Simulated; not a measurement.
**MoW4: a trial structure relaxed**

Where does this trial cell of MoW4 go when cell and atoms are let free?

Method: DFT PBE, scalar-relativistic, plane waves, PAW.

## (1) Starting point

The structure is tetragonal, space group I4/m (No. 87). The conventional cell has a = 6.511 Å, b = 6.511 Å, c = 4.118 Å, α = 90.00°, β = 90.00°, γ = 90.00°. Around Mo (site symmetry 4/m) lie 12 W at 2.91 Å. W (site symmetry m) has 3 Mo at 2.91 Å and 9 W at 2.91 Å as nearest neighbours.

As a file:

```
Mo W
1.0
    -3.25572    3.25572    2.05910
     3.25572   -3.25572    2.05910
     3.25572    3.25572   -2.05910
Mo W
1 4
Direct
  0.50000 0.50000 0.00000
  0.90000 0.70000 0.60000
  0.30000 0.90000 0.20000
  0.70000 0.10000 0.80000
  0.10000 0.30000 0.40000
```

The start is an ordering of an alloy on its end members' structure types: elements ordered on the sites of the Sb type, Mo/W on Sb (I4/m, No. 87).

## (2) A first look at the guess

The input, input.yaml:

```yaml
crystal:
  lattice:
    - [-3.25571929, 3.25571929, 2.05909768]
    - [3.25571929, -3.25571929, 2.05909768]
    - [3.25571929, 3.25571929, -2.05909768]
  atoms:
    - { symbol: Mo, position: [0.5, 0.5, 0.0] }
    - { symbol: W, position: [0.9, 0.7, 0.6] }
    - { symbol: W, position: [0.3, 0.9, 0.2] }
    - { symbol: W, position: [0.7, 0.1, 0.8] }
    - { symbol: W, position: [0.1, 0.3, 0.4] }
basis:
  ecutwfc: 420
kpoints:
  mp_grid: { grid: [6, 6, 6] }
hamiltonian:
  xc: pbe
scf:
  occupations: { method: gaussian, width: 0.1 }
  lower_state_search: "off"
output:
  forces: true
  stress: true
  eigenvalues: true
```

On the command line:

```console
> dft run input.yaml --threads 1 --pin off --max-ram 2560MiB --backend cpu --events-out ev --progress --plain --runs-dir out
```

The log of the run, cut to the lines that bear on the results:

```text
[...]
SCF converged after 6 iterations
Free energy (F): -46492.664905 eV
[...]
E sigma→0 (E₀):  -46492.647531 eV
Entropy (-TS):   -0.034749 eV (-6.950 meV/atom)
Fermi energy:    19.497976 eV
[...]
--- Forces (eV/Å), atoms counted from 1 ---
  atom   1  Mo    -0.00000000     0.00000000     0.00000000
  atom   2  W      0.00756121     0.02258213     0.00000000
  atom   3  W      0.02258213    -0.00756121     0.00000000
  atom   4  W     -0.02258213     0.00756121     0.00000000
  atom   5  W     -0.00756121    -0.02258213    -0.00000000
[...]
--- Stress (GPa, compression-positive) ---
      -15.778069       0.000000       0.000000
       -0.000000     -15.778069      -0.000000
        0.000000      -0.000000     -15.308831
  P = ⅓ Tr σ = -15.6217 GPa (-156.217 kbar)
--- Band table (eV; the first three rows and the last of 36) ---
[...]
```

Wall time 5.7 s (1 thread of AMD EPYC 7R43 (Zen 3), shared host); peak memory 0.47 GiB.

Read-out: pressure -15.6 GPa, largest force 0.02 eV/Å, gap on this mesh none (metal). A guess like this is first relaxed loosely on the coarse mesh.

## (3) Coarse relaxation

Changes to input.yaml since step 2:

```diff
@@ -24 +24,6 @@
   eigenvalues: true
+relax:
+  adjacent_minimum: "off"
+  f_tol: 0.04
+  max_steps: 70
+  cell: { stress_tol: 0.4 }
```

On the command line:

```console
> dft run input.yaml --threads 1 --pin off --max-ram 2560MiB --backend cpu --events-out ev --progress --plain --runs-dir out
```

The log of the run:

```text
Warning: RAYON_NUM_THREADS=1 ignored (pool sized by the plan → 1); use --threads N
Engine: dft, x86_64-unknown-linux-gnu
Pseudopotentials: kind: paw
Pseudopotential: Mo, paw, valence charge 14, recommended cutoff 420 eV (normal), Mo.paw
Pseudopotential: W, paw, valence charge 14, recommended cutoff 420 eV (normal), W.paw
Functional definition: PBE
  parameter kappa = 0.804
  parameter beta = 0.06672455060314922
  exchange = pbe_x(kappa = kappa, mu = beta*pi^2/3)
  correlation = pbe_c(beta = beta)
Crystal: 5 atoms, lattice volume = 87.303 Å³
Basis set: ecut = 420 eV, 1703 PW (Γ), exchange–correlation on 72×72×72 points (8 copies of the dense FFT grid, shifted against one another)
Bands: 42, of which v1, the nominal top of the filled ones, is band 35 counted from 1 (34 counted from 0)
Symmetry: 8 space group operations
Space group: I4/m (ITA 87), of the structure as read, at distance tolerance 4.4e-5 Å
k-points: 36 of 216
Non-local potential: Mo, projectors of the file, l = 0: 3, l = 1: 2, l = 2: 2, l = 3: 1
Non-local potential: W, projectors of the file, l = 0: 3, l = 1: 2, l = 2: 2, l = 3: 1
PAW form: soft (Blöchl's): semilocal exchange-correlation on the pseudo side does not see the compensation charge
PAW one-centre angular grid: Mo, 590 points (default); XC on 64 Gauss nodes
PAW one-centre angular grid: W, 590 points (default); XC on 64 Gauss nodes
Initial density: superposition of atomic densities (neutral atoms: chi_scale 0, normalization atom), corrected by the library's trained network
Initial wavefunctions: pseudopotential atomic-orbital guess
Functional: x = pbe(κ = 0.804, μ = 0.2195149727645171), c = pbe(β = 0.06672455060314922)
SCF iter   1: F=—  HF=-46492.666835 eV  |F-HF|=—  |Δ(HF+E_count)|=         —  Δρ=3.46e-3  dr2=1.34e-2  ethr=1.77e-3  ⟨swp⟩=4.2  Hψ=5657  notcnv=0
preconditioner: auto → Kerker (q_TF=auto, 2.630 Å⁻¹)  [metal: Δε(μ)=0.015 eV  Ē_g=3.926 eV  σ=0.100 eV  W_gap=0.09  n_scr=16 (ndim 8)  ℏωp=21.8 eV  f_vac=0.000  D(μ)=6.93/eV (n_scr^D=70)]
SCF iter   2: F=—  HF=-46492.665128 eV  |F-HF|=—  |Δ(HF+E_count)|=   1.71e-3  Δρ=1.83e-3  dr2=2.78e-3  ethr=1.92e-5  ⟨swp⟩=1.1  Hψ=1805  notcnv=0
SCF iter   3: F=—  HF=-46492.664905 eV  |F-HF|=—  |Δ(HF+E_count)|=   2.23e-4  Δρ=3.35e-4  dr2=6.09e-5  ethr=3.98e-6  ⟨swp⟩=2.0  Hψ=1916  notcnv=0
SCF iter   4: F=—  HF=-46492.664905 eV  |F-HF|=—  |Δ(HF+E_count)|=   3.72e-7  Δρ=4.23e-5  dr2=1.55e-6  ethr=8.69e-8  ⟨swp⟩=2.0  Hψ=1884  notcnv=0
SCF iter   5: F=—  HF=-46492.664905 eV  |F-HF|=—  |Δ(HF+E_count)|=   1.61e-7  Δρ=1.08e-5  dr2=1.07e-7  ethr=2.22e-9  ⟨swp⟩=2.2  Hψ=2136  notcnv=0
SCF iter   6: F=-46492.664905 eV  HF=-46492.664905 eV  |F-HF|=1.02e-9  |Δ(HF+E_count)|=   2.89e-8  Δρ=1.96e-6  dr2=3.33e-9  ethr=1.43e-10  ⟨swp⟩=7.7  Hψ=5371  notcnv=0
SCF 1 converged in 6 iterations: F = -46492.664905 eV  dr2 = 3.33e-9
relax step   1: F+E_penalty+E_count = -46492.66490508 eV  Δ(F+E_penalty+E_count) = +0.000e0 eV  max|allowed force component| = 2.258e-2 eV/Å  Δτ_max = 0.0000 Å  P = -15.622 GPa  Ω = 87.303 Å³  (6 SCF iters, dr2 threshold 1.00e-7 eV, accepted)
Crystal: 5 atoms, lattice volume = 75.293 Å³
Basis set: ecut = 420 eV, 1431 PW (Γ), exchange–correlation on 72×72×72 points (8 copies of the dense FFT grid, shifted against one another)
Initial density: handed on by an earlier stage of this run
Initial wavefunctions: those handed on with the density
iter 1 solved again at ethr=2.33e-4 eV; its pass at ethr=3.10e-3 eV (dr2=1.63e-1 eV) is discarded
SCF iter   1: F=—  HF=-46492.462392 eV  |F-HF|=—  |Δ(HF+E_count)|=         —  Δρ=9.98e-3  dr2=1.63e-1  ethr=2.33e-4  ⟨swp⟩=1.0  Hψ=8544  notcnv=0
preconditioner: auto → Kerker (q_TF=auto, 2.695 Å⁻¹)  [metal: Δε(μ)=0.018 eV  Ē_g=4.602 eV  σ=0.100 eV  W_gap=0.10  n_scr=16 (ndim 8)  ℏωp=23.4 eV  f_vac=0.000  D(μ)=5.21/eV (n_scr^D=62)]
SCF iter   2: F=—  HF=-46492.450859 eV  |F-HF|=—  |Δ(HF+E_count)|=   1.15e-2  Δρ=5.16e-3  dr2=3.90e-2  ethr=2.33e-4  ⟨swp⟩=1.0  Hψ=1512  notcnv=0
SCF iter   3: F=—  HF=-46492.447097 eV  |F-HF|=—  |Δ(HF+E_count)|=   3.76e-3  Δρ=7.09e-4  dr2=3.97e-4  ethr=5.57e-5  ⟨swp⟩=2.0  Hψ=1699  notcnv=0
SCF iter   4: F=—  HF=-46492.447026 eV  |F-HF|=—  |Δ(HF+E_count)|=   7.07e-5  Δρ=1.24e-4  dr2=7.91e-6  ethr=5.67e-7  ⟨swp⟩=2.0  Hψ=2093  notcnv=0
iter 5 did not close the SCF: its close was put off for the readings that it lacked (scf_convergence_deferred on its scf_iter line)
SCF iter   5: F=-46492.447025 eV  HF=-46492.447025 eV  |F-HF|=8.08e-8  |Δ(HF+E_count)|=   1.38e-6  Δρ=1.86e-5  dr2=2.43e-7  ethr=1.13e-8  ⟨swp⟩=2.4  Hψ=2220  notcnv=0
SCF iter   6: F=-46492.447025 eV  HF=-46492.447025 eV  |F-HF|=5.11e-9  |Δ(HF+E_count)|=   1.95e-8  Δρ=4.39e-6  dr2=1.37e-8  ethr=3.47e-10  ⟨swp⟩=3.4  Hψ=6156  notcnv=0
SCF 2 converged in 6 iterations: F = -46492.447025 eV  dr2 = 1.37e-8
relax step   2: F+E_penalty+E_count = -46492.44702473 eV  Δ(F+E_penalty+E_count) = +2.179e-1 eV  max|allowed force component| = 7.516e-2 eV/Å  Δτ_max = 0.0029 Å  P = +26.912 GPa  Ω = 75.293 Å³  energy of the carried Pulay correction = +4.277e-3 eV  (6 SCF iters, dr2 threshold 5.00e-7 eV, rejected (line search))
Crystal: 5 atoms, lattice volume = 82.471 Å³
Basis set: ecut = 420 eV, 1599 PW (Γ), exchange–correlation on 72×72×72 points (8 copies of the dense FFT grid, shifted against one another)
iter 1 solved again at ethr=1.34e-4 eV; its pass at ethr=3.10e-3 eV (dr2=9.36e-2 eV) is discarded
SCF iter   1: F=—  HF=-46492.954957 eV  |F-HF|=—  |Δ(HF+E_count)|=         —  Δρ=6.78e-3  dr2=9.21e-2  ethr=1.34e-4  ⟨swp⟩=1.1  Hψ=7410  notcnv=0
preconditioner: auto → Kerker (q_TF=auto, 2.655 Å⁻¹)  [metal: Δε(μ)=0.007 eV  Ē_g=4.187 eV  σ=0.100 eV  W_gap=0.04  n_scr=16 (ndim 8)  ℏωp=22.4 eV  f_vac=0.000  D(μ)=5.92/eV (n_scr^D=62)]
SCF iter   2: F=—  HF=-46492.948992 eV  |F-HF|=—  |Δ(HF+E_count)|=   5.97e-3  Δρ=3.43e-3  dr2=2.14e-2  ethr=1.32e-4  ⟨swp⟩=1.0  Hψ=1512  notcnv=0
SCF iter   3: F=—  HF=-46492.947140 eV  |F-HF|=—  |Δ(HF+E_count)|=   1.85e-3  Δρ=4.88e-4  dr2=2.04e-4  ethr=3.05e-5  ⟨swp⟩=2.1  Hψ=1687  notcnv=0
SCF iter   4: F=—  HF=-46492.947127 eV  |F-HF|=—  |Δ(HF+E_count)|=   1.29e-5  Δρ=9.23e-5  dr2=5.31e-6  ethr=2.91e-7  ⟨swp⟩=2.3  Hψ=2101  notcnv=0
SCF iter   5: F=—  HF=-46492.947122 eV  |F-HF|=—  |Δ(HF+E_count)|=   4.78e-6  Δρ=1.53e-5  dr2=2.10e-7  ethr=7.59e-9  ⟨swp⟩=2.4  Hψ=2303  notcnv=0
SCF iter   6: F=—  HF=-46492.947122 eV  |F-HF|=—  |Δ(HF+E_count)|=   1.32e-8  Δρ=4.10e-6  dr2=1.13e-8  ethr=3.01e-10  ⟨swp⟩=2.0  Hψ=2208  notcnv=0
SCF iter   7: F=-46492.947122 eV  HF=-46492.947122 eV  |F-HF|=2.98e-10  |Δ(HF+E_count)|=  3.93e-10  Δρ=7.46e-7  dr2=5.56e-10  ethr=4.57e-12  ⟨swp⟩=5.1  Hψ=5327  notcnv=0
SCF 3 converged in 7 iterations: F = -46492.947122 eV  dr2 = 5.56e-10
relax step   3: F+E_penalty+E_count = -46492.94712192 eV  Δ(F+E_penalty+E_count) = -2.822e-1 eV  max|allowed force component| = 1.556e-2 eV/Å  Δτ_max = 0.0020 Å  P = -2.278 GPa  Ω = 82.471 Å³  energy of the carried Pulay correction = +1.648e-3 eV  (7 SCF iters, accepted)
Crystal: 5 atoms, lattice volume = 81.753 Å³
iter 1 solved again at ethr=1.17e-6 eV; its pass at ethr=3.10e-3 eV (dr2=8.18e-4 eV) is discarded
SCF iter   1: F=—  HF=-46492.952550 eV  |F-HF|=—  |Δ(HF+E_count)|=         —  Δρ=6.47e-4  dr2=6.69e-4  ethr=1.17e-6  ⟨swp⟩=2.0  Hψ=6994  notcnv=0
preconditioner: auto → Kerker (q_TF=auto, 2.659 Å⁻¹)  [metal: Δε(μ)=0.025 eV  Ē_g=4.222 eV  σ=0.100 eV  W_gap=0.14  n_scr=16 (ndim 8)  ℏωp=22.5 eV  f_vac=0.000  D(μ)=5.69/eV (n_scr^D=62)]
SCF iter   2: F=—  HF=-46492.952502 eV  |F-HF|=—  |Δ(HF+E_count)|=   4.82e-5  Δρ=3.29e-4  dr2=1.44e-4  ethr=9.56e-7  ⟨swp⟩=1.0  Hψ=1513  notcnv=0
SCF iter   3: F=—  HF=-46492.952485 eV  |F-HF|=—  |Δ(HF+E_count)|=   1.68e-5  Δρ=5.35e-5  dr2=2.94e-6  ethr=2.05e-7  ⟨swp⟩=1.4  Hψ=1553  notcnv=0
iter 4 did not close the SCF: its close was put off for the readings that it lacked (scf_convergence_deferred on its scf_iter line)
SCF iter   4: F=-46492.952484 eV  HF=-46492.952484 eV  |F-HF|=3.72e-8  |Δ(HF+E_count)|=   7.06e-7  Δρ=1.09e-5  dr2=9.62e-8  ethr=4.20e-9  ⟨swp⟩=1.8  Hψ=1662  notcnv=0
iter 5 did not close the SCF: its close was put off for the readings that it lacked (scf_convergence_deferred on its scf_iter line)
SCF iter   5: F=-46492.952484 eV  HF=-46492.952484 eV  |F-HF|=6.16e-9  |Δ(HF+E_count)|=   1.18e-8  Δρ=2.83e-6  dr2=8.80e-9  ethr=1.37e-10  ⟨swp⟩=2.0  Hψ=2050  notcnv=0
SCF iter   6: F=-46492.952484 eV  HF=-46492.952484 eV  |F-HF|=1.67e-10  |Δ(HF+E_count)|=  9.46e-10  Δρ=5.23e-7  dr2=3.01e-10  ethr=1.26e-11  ⟨swp⟩=1.4  Hψ=4150  notcnv=0
SCF 4 converged in 6 iterations: F = -46492.952484 eV  dr2 = 3.01e-10
relax step   4: F+E_penalty+E_count = -46492.95248401 eV  Δ(F+E_penalty+E_count) = -5.362e-3 eV  max|allowed force component| = 8.244e-3 eV/Å  Δτ_max = 0.0014 Å  P = +0.081 GPa  Ω = 81.753 Å³  energy of the carried Pulay correction = +1.901e-3 eV  (6 SCF iters, dr2 threshold 5.00e-7 eV, accepted)
Initial wavefunctions: pseudopotential atomic-orbital guess (no wavefunctions were taken with the density)
iter 1 solved again at ethr=7.07e-9 eV; its pass at ethr=3.10e-3 eV (dr2=4.95e-6 eV) is discarded
SCF iter   1: F=—  HF=-46492.950616 eV  |F-HF|=—  |Δ(HF+E_count)|=         —  Δρ=1.65e-4  dr2=3.05e-6  ethr=7.07e-9  ⟨swp⟩=3.9  Hψ=10211  notcnv=0
preconditioner: auto → Kerker (q_TF=auto, 2.659 Å⁻¹)  [metal: Δε(μ)=0.026 eV  Ē_g=4.223 eV  σ=0.100 eV  W_gap=0.14  n_scr=16 (ndim 8)  ℏωp=22.5 eV  f_vac=0.000  D(μ)=5.70/eV (n_scr^D=62)]
SCF iter   2: F=—  HF=-46492.950615 eV  |F-HF|=—  |Δ(HF+E_count)|=   6.95e-7  Δρ=8.80e-5  dr2=8.48e-7  ethr=4.35e-9  ⟨swp⟩=1.0  Hψ=1512  notcnv=0
SCF iter   3: F=—  HF=-46492.950616 eV  |F-HF|=—  |Δ(HF+E_count)|=   3.15e-7  Δρ=3.81e-6  dr2=4.41e-9  ethr=1.21e-9  ⟨swp⟩=3.0  Hψ=2849  notcnv=0
iter 4 did not close the SCF: its close was put off for the readings that it lacked (scf_convergence_deferred on its scf_iter line)
SCF iter   4: F=-46492.950616 eV  HF=-46492.950616 eV  |F-HF|=5.09e-11  |Δ(HF+E_count)|=  6.62e-10  Δρ=7.92e-7  dr2=3.03e-10  ethr=6.30e-12  ⟨swp⟩=2.1  Hψ=2026  notcnv=0
iter 5 did not close the SCF: its close was put off for the readings that it lacked (scf_convergence_deferred on its scf_iter line)
SCF iter   5: F=-46492.950616 eV  HF=-46492.950616 eV  |F-HF|=2.18e-11  |Δ(HF+E_count)|=  3.64e-11  Δρ=7.52e-8  dr2=2.77e-12  ethr=1.00e-12  ⟨swp⟩=1.0  Hψ=1512  notcnv=0
SCF iter   6: F=-46492.950616 eV  HF=-46492.950616 eV  |F-HF|=2.18e-11  |Δ(HF+E_count)|=  2.91e-11  Δρ=1.90e-8  dr2=2.73e-13  ethr=1.00e-12  ⟨swp⟩=1.2  Hψ=3208  notcnv=0
SCF 5 converged in 6 iterations: F = -46492.950616 eV  dr2 = 2.73e-13
relax step   5: F+E_penalty+E_count = -46492.95061563 eV  Δ(F+E_penalty+E_count) = +1.868e-3 eV  max|allowed force component| = 8.253e-3 eV/Å  Δτ_max = 0.0000 Å  P = +0.077 GPa  Ω = 81.753 Å³  stress off target by 3.01e-1 GPa  SCF on the basis re-selected at this cell (its energy is not comparable with the rows above)  (6 SCF iters)
basis re-selected at this cell: Δ(F+E_penalty+E_count) = +1.868e-3 eV, ΔP = -0.004 GPa vs the last step (what re-selecting the basis moved, of the pressure what is left beyond the Pulay correction that the steps carried, after the strain that the cell walked since its last selection, with what the two solves' SCF thresholds leave and, on support functions, any second-order correction that the steps lacked; it is no measure of the basis error at this ecutwfc). This SCF's stress stands 3.01e-1 GPa from its target on what of the cell is left free (relax.cell.stress_tol is 4.00e-1 GPa) and its largest allowed force component is 8.25e-3 eV/Å (relax.f_tol is 4.00e-2 eV/Å): within both
SCF converged after 6 iterations
Free energy (F): -46492.950616 eV
Harris-Foulkes:  -46492.950616 eV  (|F-HF|=2.18e-11)
Internal energy: -46492.922132 eV  (E = F + TS)
E sigma→0 (E₀):  -46492.936374 eV
Entropy (-TS):   -0.028484 eV (-5.697 meV/atom)
Fermi energy:    21.049289 eV
--- Per-component energies (eV) ---
  E_band       = -429.880720
  E_kinetic    = 2236.995603
  E_local      = -3305.378845  (includes V_loc(G=0)·N_el)
  E_nonlocal   = 146.303667
  E_hartree    = 1158.476207
  E_xc         = -1249.053394
  E_vxc        = -1181.348268  (∫ρ·V_xc dr)
  E_paw        = -37451.015187  (= ΣΔE_a)
  E_vpaw       = -643.405108  (= ΣTr[D̂ρ^β])
  E_aug_tail   = -0.000176  (compensation charges beyond the density's cutoff)
  E_ewald      = -8029.250007
  E_smearing   = -0.028484  (= −TS)
  E_closure    = 0.000000  (closes the sum)
  Σ components = -46492.950616   (vs F -46492.950616, Δ=0.00e0)
--- Forces (eV/Å), atoms counted from 1 ---
  atom   1  Mo     0.00000000    -0.00000000    -0.00000000
  atom   2  W      0.00450549     0.00825289    -0.00000000
  atom   3  W      0.00825289    -0.00450549     0.00000000
  atom   4  W     -0.00825289     0.00450549     0.00000000
  atom   5  W     -0.00450549    -0.00825289     0.00000000
  max |Σ_I F_I| component: 5.42e-20 eV/Å
--- Stress (GPa, compression-positive) ---
       -0.034717       0.000000       0.000000
       -0.000000      -0.034717      -0.000000
       -0.000000      -0.000000       0.300737
  P = ⅓ Tr σ = 0.0771 GPa (0.771 kbar)
--- Band table (eV; the first three rows and the last of 36) ---
  k-point 0: bands = ["-52.5362", "-52.4278", "-52.4278", "-52.4271", "-39.4491", "-17.1076", "-17.1017", "-16.8937", "-16.8937", "-16.8395", "-16.8381", "-16.8381", "-16.5757", "-16.5690", "-16.3765", "-16.3317", "-16.3317", "-13.5339", "-13.5255", "-13.5255", "12.4389", "17.4440", "17.4440", "17.4614", "17.5609", "18.2674", "18.3204", "18.3204", "18.3902", "19.1868", "19.2600", "19.2600", "19.4251", "20.4202", "20.4443", "20.4443", "22.7746", "22.9076", "23.1208", "23.1208", "23.4796", "23.5454"]
  k-point 1: bands = ["-52.5306", "-52.4403", "-52.4270", "-52.4211", "-39.4493", "-17.1361", "-17.0603", "-16.9420", "-16.9101", "-16.8533", "-16.8431", "-16.7224", "-16.5793", "-16.5550", "-16.3840", "-16.3784", "-16.3284", "-13.5344", "-13.5328", "-13.5233", "12.7556", "16.5677", "17.2477", "17.3897", "17.3998", "17.8765", "18.1793", "18.3339", "18.7580", "19.2727", "19.3119", "19.3460", "20.1693", "20.6017", "20.6017", "21.0772", "22.3607", "22.5615", "23.0214", "23.1952", "23.5167", "24.0742"]
  k-point 2: bands = ["-52.5159", "-52.4586", "-52.4251", "-52.4196", "-39.4496", "-17.1838", "-17.0127", "-16.9784", "-16.8938", "-16.8530", "-16.7930", "-16.6173", "-16.5832", "-16.5427", "-16.4954", "-16.4071", "-16.3230", "-13.5518", "-13.5306", "-13.5189", "13.6312", "15.8772", "16.3236", "16.7830", "17.3394", "17.4101", "18.3576", "18.3624", "18.7254", "19.3730", "19.5275", "19.8715", "20.0258", "20.9656", "21.0673", "22.2602", "22.5484", "22.6430", "22.7950", "22.8603", "23.0656", "23.7381"]
  k-point 35: bands = ["-52.4636", "-52.4636", "-52.4633", "-52.4289", "-39.4503", "-17.1916", "-17.0137", "-17.0081", "-16.8392", "-16.8392", "-16.5787", "-16.5787", "-16.5654", "-16.5654", "-16.5635", "-16.4619", "-16.4609", "-13.5467", "-13.5467", "-13.5265", "15.6403", "16.1496", "16.1661", "16.1661", "16.5773", "16.8751", "17.8579", "17.8807", "17.9271", "17.9271", "20.0214", "20.1099", "20.1099", "20.2456", "22.9438", "23.2347", "23.2515", "23.2515", "23.3469", "23.3469", "23.5531", "23.5771"]
--- Relaxed structure (4 steps of the walk, 3 accepted, 1 SCFs on fresh bases) ---
  F+E_penalty+E_count = -46492.95061563 eV   max|allowed force component| = 8.253e-3 eV/Å   (the final SCF, on the basis selected at the relaxed cell)
  cell:  # Å, volume = 81.7533 Å³
    - [-3.1829511829653883, 3.1829511829653883, 2.017369874852372]
    - [3.1829511829653883, -3.1829511829653883, 2.017369874852372]
    - [3.1829511829653883, 3.1829511829653883, -2.017369874852372]
  atoms:
    - { symbol: Mo, position: [0.49999999999999994, 0.49999999999999994, 6.6602927089915184e-21] }
    - { symbol: W, position: [0.9003780055514288, 0.7003698324989147, 0.6007478380503436] }
    - { symbol: W, position: [0.29963016750108507, 0.9003780055514288, 0.20000817305251398] }
    - { symbol: W, position: [0.700369832498915, 0.09962199444857132, 0.7999918269474864] }
    - { symbol: W, position: [0.09962199444857131, 0.2996301675010852, 0.3992521619496565] }
```

Wall time 37 s (1 thread of AMD EPYC 7R43 (Zen 3), shared host); peak memory 0.48 GiB.

The steps of the relaxation:

```
step  E - E(step 1) (eV/cell)  largest force component (eV/Å)  pressure (GPa)  volume (Å³)
   1                   0.0000                          0.0226          -15.62        87.30
   2                   0.2179                          0.0752           26.91        75.29
   3                  -0.2822                          0.0156           -2.28        82.47
   4                  -0.2876                          0.0082            0.08        81.75
   5                  -0.2857                          0.0083            0.08        81.75
```

Step 1 is the start. Step 5 repeats the geometry before it on a plane-wave basis chosen anew for that cell, so its energy need not be comparable with the rows above. Step 2 was tried and not accepted.

Lengths and angles in the start's conventional setting:

|  | before | after | change |
| --- | --- | --- | --- |
| a (Å) | 6.511 | 6.366 | -2.2 % |
| b (Å) | 6.511 | 6.366 | -2.2 % |
| c (Å) | 4.118 | 4.035 | -2.0 % |
| volume (Å³/atom) | 17.46 | 16.35 | -6.4 % |
| shortest distance (Å) | 2.912 | 2.843 | -2.4 % |
| space group (0.01 Å) | I4/m | I4/m | same |

The run keeps the 8 symmetry operations of the start, so it could not have lowered the symmetry.

## (4) Spin check on a coarse mesh

The input, input.yaml:

```yaml
crystal:
  lattice:
    - [-3.182951183, 3.182951183, 2.0173698749]
    - [3.182951183, -3.182951183, 2.0173698749]
    - [3.182951183, 3.182951183, -2.0173698749]
  atoms:
    - { symbol: Mo, position: [0.5, 0.5, 0.0], spin: 1.0 }
    - { symbol: W, position: [0.0996219944, 0.7003698325, 0.7999918269] }
    - { symbol: W, position: [0.7003698325, 0.9003780056, 0.6007478381] }
    - { symbol: W, position: [0.2996301675, 0.0996219944, 0.3992521619] }
    - { symbol: W, position: [0.9003780056, 0.2996301675, 0.2000081731] }
basis:
  ecutwfc: 420
kpoints:
  mp_grid: { grid: [6, 6, 6] }
hamiltonian:
  xc: pbe
scf:
  occupations: { method: gaussian, width: 0.1 }
  lower_state_search: "off"
output:
  forces: true
  stress: true
  eigenvalues: true
  populations: true
magnetization:
  spin_polarized: true
```

On the command line:

```console
> dft run input.yaml --threads 1 --pin off --max-ram 2560MiB --backend cpu --events-out ev --progress --plain --runs-dir out
```

The log of the run, cut to the lines that bear on the results:

```text
[...]
SCF converged after 15 iterations
Magnetization: -0.0000 μB (35.0000 up, 35.0000 down)
Absolute magnetization: 0.0000 μB (∫|ρ↑−ρ↓|, with the PAW one-centre terms)
Spin contamination: 0.0000 ħ² per cell (⟨S²⟩ above its minimum at these occupations)
[...]
       -0.000000      -0.034718       0.000000
       -0.000000       0.000000       0.300735
  P = ⅓ Tr σ = 0.0771 GPa (0.771 kbar)
--- Band table (eV; the first three rows and the last of 72) ---
[...]
--- Löwdin populations: 5 sites ---
  site symbol       q [e]    m [muB]
     0     Mo     14.1121    -0.0000
     1      W     13.8289    -0.0000
     2      W     13.8289    -0.0000
     3      W     13.8289    -0.0000
     4      W     13.8289    -0.0000
  spilling = 0.008174 (of n_electrons = 70.000000)
```

Run time: 27 s. Hardware: 1 thread of AMD EPYC 7R43 (Zen 3), shared host; peak memory 0.54 GiB.

By site:

```tsv
atom	Löwdin electrons
Mo1	14.11
W2	13.83
W3	13.83
W4	13.83
W5	13.83
```

The Löwdin counts miss 0.57 of the 70 electrons, which the atomic orbitals do not span, so they are no charges.

The same cell is solved with trial moments on Mo. The largest site moment that stays is 0.00 μB and the cell's total 0.00 μB. The workflow keeps spin only above 0.25 μB on a site, so the next run goes without spin.

[end of part 1 of 2]
